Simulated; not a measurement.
# Ca2Re: a trial structure relaxed, part 2 of 2

Where does Ca2Re go from the start given, MgGa2 type (P6_3/mmc, No. 194)?

DFT PBE, scalar-relativistic, plane waves, PAW. Earlier steps stand in the parts before.

## Step 4: Rough relaxation on the coarse mesh (candidate A)

input.yaml

```yaml
crystal:
  lattice:
    - [5.1968192489, 0.0, 0.0]
    - [-2.5984096245, 4.5005774884, 0.0]
    - [0.0, 0.0, 2.8081729773]
  atoms:
    - { symbol: Ca, position: [0.3333333333, 0.6666666667, 0.0] }
    - { symbol: Ca, position: [0.6666666667, 0.3333333333, 0.0] }
    - { symbol: Re, position: [0.0, 0.0, 0.5] }
basis:
  ecutwfc: 420
kpoints:
  mp_grid: { grid: [6, 6, 6] }
hamiltonian:
  xc: pbe
scf:
  occupations: { method: gaussian, width: 0.1 }
  lower_state_search: "off"
output:
  forces: true
  stress: true
  eigenvalues: true
relax:
  adjacent_minimum: "off"
  f_tol: 0.04
  max_steps: 70
  cell: { stress_tol: 0.4 }
```

Command:

```bash
$ dft run input.yaml --threads 1 --pin off --max-ram 2560MiB --backend cpu --events-out ev --progress --plain --runs-dir out
```

The program printed, shortened:

```text
Warning: RAYON_NUM_THREADS=1 ignored (pool sized by the plan → 1); use --threads N
[...]
Pseudopotentials: kind: paw
Pseudopotential: Ca, paw, valence charge 10, recommended cutoff 420 eV (normal), Ca.paw
Pseudopotential: Re, paw, valence charge 15, recommended cutoff 420 eV (normal), Re.paw
Functional definition: PBE
[...]
Crystal: 3 atoms, lattice volume = 65.679 Å³
Basis set: ecut = 420 eV, 1275 PW (Γ), exchange–correlation on 72×72×40 points (8 copies of the dense FFT grid, shifted against one another)
Bands: 22, of which v1, the nominal top of the filled ones, is band 18 counted from 1 (17 counted from 0)
Symmetry: 24 space group operations
Space group: P6/mmm (ITA 191), of the structure as read, at distance tolerance 4.0e-5 Å
k-points: 28 of 216
[...]
SCF iter   1: F=—  HF=-14499.489081 eV  |F-HF|=—  |Δ(HF+E_count)|=         —  Δρ=1.26e-2  dr2=2.25e-1  ethr=1.77e-3  ⟨swp⟩=6.7  Hψ=2958  notcnv=0
[...]
  atom   2  Ca    -0.00000000    -0.00000000    -0.00000000
  atom   3  Re    -0.00000000     0.00000000     0.00000000
[...]
--- Stress (GPa, compression-positive) ---
       -0.050945       0.000000      -0.000000
        0.000000      -0.050945      -0.000000
       -0.000000      -0.000000      -0.151701
  P = ⅓ Tr σ = -0.0845 GPa (-0.845 kbar)
--- Band table (eV; the first three rows and the last of 28) ---
[... band rows left out ...]
[...]
--- Relaxed structure (3 steps of the walk, 3 accepted, 1 SCFs on fresh bases) ---
  F+E_penalty+E_count = -14499.46591101 eV   max|allowed force component| = 2.621e-17 eV/Å   (the final SCF, on the basis selected at the relaxed cell)
  cell:  # Å, volume = 66.3636 Å³
    - [5.235476634205242, 2.9082157782666963e-11, 0.0]
    - [-2.617738317127807, 4.534055766127047, 0.0]
    - [0.0, 0.0, 2.795677862803489]
  atoms:
    - { symbol: Ca, position: [0.3333333333333333, 0.6666666666666667, 0.0] }
    - { symbol: Ca, position: [0.6666666666666665, 0.33333333333333337, 0.0] }
    - { symbol: Re, position: [-4.848972548652656e-36, -9.955304702424871e-36, 0.5000000000000001] }
```

Wall time 11 s (1 thread of Intel Xeon Platinum 8259CL at 2.50GHz (Skylake/Cascade Lake), shared host); peak memory 0.42 GiB.

Relaxation path:

| step | E - E(step 1) (eV/cell) | largest force component (eV/Å) | pressure (GPa) | volume (Å³) |
| --- | --- | --- | --- | --- |
| 1 | 0.0000 | 0.0000 | 0.68 | 65.68 |
| 2 | -0.0011 | 0.0000 | -0.84 | 67.12 |
| 3 | -0.0045 | 0.0000 | -0.08 | 66.36 |
| 4 | -0.0046 | 0.0000 | -0.08 | 66.36 |

Step 1 is the start. Step 4 repeats the geometry before it on a plane-wave basis chosen anew for that cell, so its energy need not be comparable with the rows above.

|  | before | after | change |
| --- | --- | --- | --- |
| a (Å) | 5.197 | 5.235 | +0.7 % |
| b (Å) | 5.197 | 5.235 | +0.7 % |
| c (Å) | 2.808 | 2.796 | -0.4 % |
| volume (Å³/atom) | 21.89 | 22.12 | +1.0 % |
| shortest distance (Å) | 2.808 | 2.796 | -0.4 % |
| space group (0.01 Å) | P6/mmm | P6/mmm | same |

Forces and stress were held to the start's 24 operations: a distortion of lower symmetry was not tested.

## Step 5: Full relaxation (candidate A)

input.yaml

```yaml
crystal:
  lattice:
    - [5.2354766342, 0.0, 0.0]
    - [-2.6177383171, 4.5340557661, 0.0]
    - [0.0, 0.0, 2.7956778628]
  atoms:
    - { symbol: Ca, position: [0.3333333333, 0.6666666667, 0.0] }
    - { symbol: Ca, position: [0.6666666667, 0.3333333333, 0.0] }
    - { symbol: Re, position: [0.0, 0.0, 0.5] }
basis:
  ecutwfc: 420
kpoints:
  mp_grid: { grid: [12, 12, 16] }
hamiltonian:
  xc: pbe
scf:
  occupations: { method: gaussian, width: 0.1 }
output:
  forces: true
  stress: true
  eigenvalues: true
relax:
  adjacent_minimum: "off"
  f_tol: 0.01
  max_steps: 80
  cell: { stress_tol: 0.05 }
```

Command:

```bash
$ dft run input.yaml --threads 1 --pin off --max-ram 2560MiB --backend cpu --events-out ev --progress --plain --runs-dir out
```

The program printed, shortened:

```text
Warning: RAYON_NUM_THREADS=1 ignored (pool sized by the plan → 1); use --threads N
[...]
Pseudopotentials: kind: paw
Pseudopotential: Ca, paw, valence charge 10, recommended cutoff 420 eV (normal), Ca.paw
Pseudopotential: Re, paw, valence charge 15, recommended cutoff 420 eV (normal), Re.paw
Functional definition: PBE
[...]
Crystal: 3 atoms, lattice volume = 66.364 Å³
Basis set: ecut = 420 eV, 1287 PW (Γ), exchange–correlation on 72×72×40 points (8 copies of the dense FFT grid, shifted against one another)
Bands: 22, of which v1, the nominal top of the filled ones, is band 18 counted from 1 (17 counted from 0)
Symmetry: 24 space group operations
Space group: P6/mmm (ITA 191), of the structure as read, at distance tolerance 4.0e-5 Å
k-points: 171 of 2304
[...]
SCF iter   1: F=—  HF=-14499.532043 eV  |F-HF|=—  |Δ(HF+E_count)|=         —  Δρ=8.31e-3  dr2=1.28e-1  ethr=1.77e-3  ⟨swp⟩=6.5  Hψ=18118  notcnv=0
[...]
--- Stress (GPa, compression-positive) ---
       -0.021427      -0.000000      -0.000000
       -0.000000      -0.021427      -0.000000
       -0.000000      -0.000000       0.009538
  P = ⅓ Tr σ = -0.0111 GPa (-0.111 kbar)
--- Band table (eV; the first three rows and the last of 171) ---
[... band rows left out ...]
[...]
--- Relaxed structure (3 steps of the walk, 3 accepted, 1 SCFs on fresh bases) ---
  F+E_penalty+E_count = -14499.51663506 eV   max|allowed force component| = 7.247e-17 eV/Å   (the final SCF, on the basis selected at the relaxed cell)
  cell:  # Å, volume = 66.1197 Å³
    - [5.235025802850816, -6.641334786715587e-33, 4.981001090036691e-34]
    - [-2.617512901425408, 4.533665334735833, -1.412082174955907e-34]
    - [2.659791162296529e-34, 6.649477905741323e-35, 2.7858811603097133]
  atoms:
    - { symbol: Ca, position: [0.33333333333333337, 0.6666666666666667, -5.791625932530182e-35] }
    - { symbol: Ca, position: [0.6666666666666667, 0.33333333333333337, 3.5371675158405803e-35] }
    - { symbol: Re, position: [-1.7248458613217549e-34, 1.88049128589863e-35, 0.5] }
```

Run time: 76 s. Hardware: 1 thread of Intel Xeon Platinum 8259CL at 2.50GHz (Skylake/Cascade Lake), shared host; peak memory 0.55 GiB.

Relaxation path:

| step | E - E(step 1) (eV/cell) | largest force component (eV/Å) | pressure (GPa) | volume (Å³) |
| --- | --- | --- | --- | --- |
| 1 | 0.0000 | 0.0000 | -0.25 | 66.36 |
| 2 | -0.0004 | 0.0000 | 0.09 | 66.02 |
| 3 | -0.0004 | 0.0000 | -0.01 | 66.12 |
| 4 | -0.0004 | 0.0000 | -0.01 | 66.12 |

Step 1 is the start. Step 4 repeats the geometry before it on a plane-wave basis chosen anew for that cell, so its energy need not be comparable with the rows above.

|  | before | after | change |
| --- | --- | --- | --- |
| a (Å) | 5.235 | 5.235 | 0.0 % |
| b (Å) | 5.235 | 5.235 | 0.0 % |
| c (Å) | 2.796 | 2.786 | -0.4 % |
| volume (Å³/atom) | 22.12 | 22.04 | -0.4 % |
| shortest distance (Å) | 2.796 | 2.786 | -0.4 % |
| space group (0.01 Å) | P6/mmm | P6/mmm | same |

Forces and stress were held to the start's 24 operations: a distortion of lower symmetry was not tested.

## Step 6: Ranking

This closing draws on all 2 parts. Changes of volume or cell count from the first structure of part 1.

Formation energies count from the elements, computed with the same settings in runs not shown here.

Rows marked E are candidates relaxed earlier by the same steps.

| candidate | start | space group at the end | atoms | volume (Å³/atom) | energy above the lowest (meV/atom) | gap on the mesh (eV) | formation energy (eV/atom) |
| --- | --- | --- | --- | --- | --- | --- | --- |
| E1 | AlB2 type (P6/mmm, No. 191) | P6/mmm | 3 | 22.04 | 0.0 | 0.00 | +0.762 |
| A | MgGa2 type (P6_3/mmc, No. 194) | P6/mmm | 3 | 22.04 | 0.0 | 0.00 | +0.762 |

**Reading.** E1 and A end within 0.1 meV/atom of each other in the same space group, most likely the same structure. The ranking holds among these candidates alone. Candidate A ended in another space group than at the start: P6_3/mmc to P6/mmm. The lowest formation energy here, +0.76 eV/atom, is positive, so the elements lie lower than the structures tried; another structure of the compound can lie lower. Spin-orbit coupling is left out for Re.
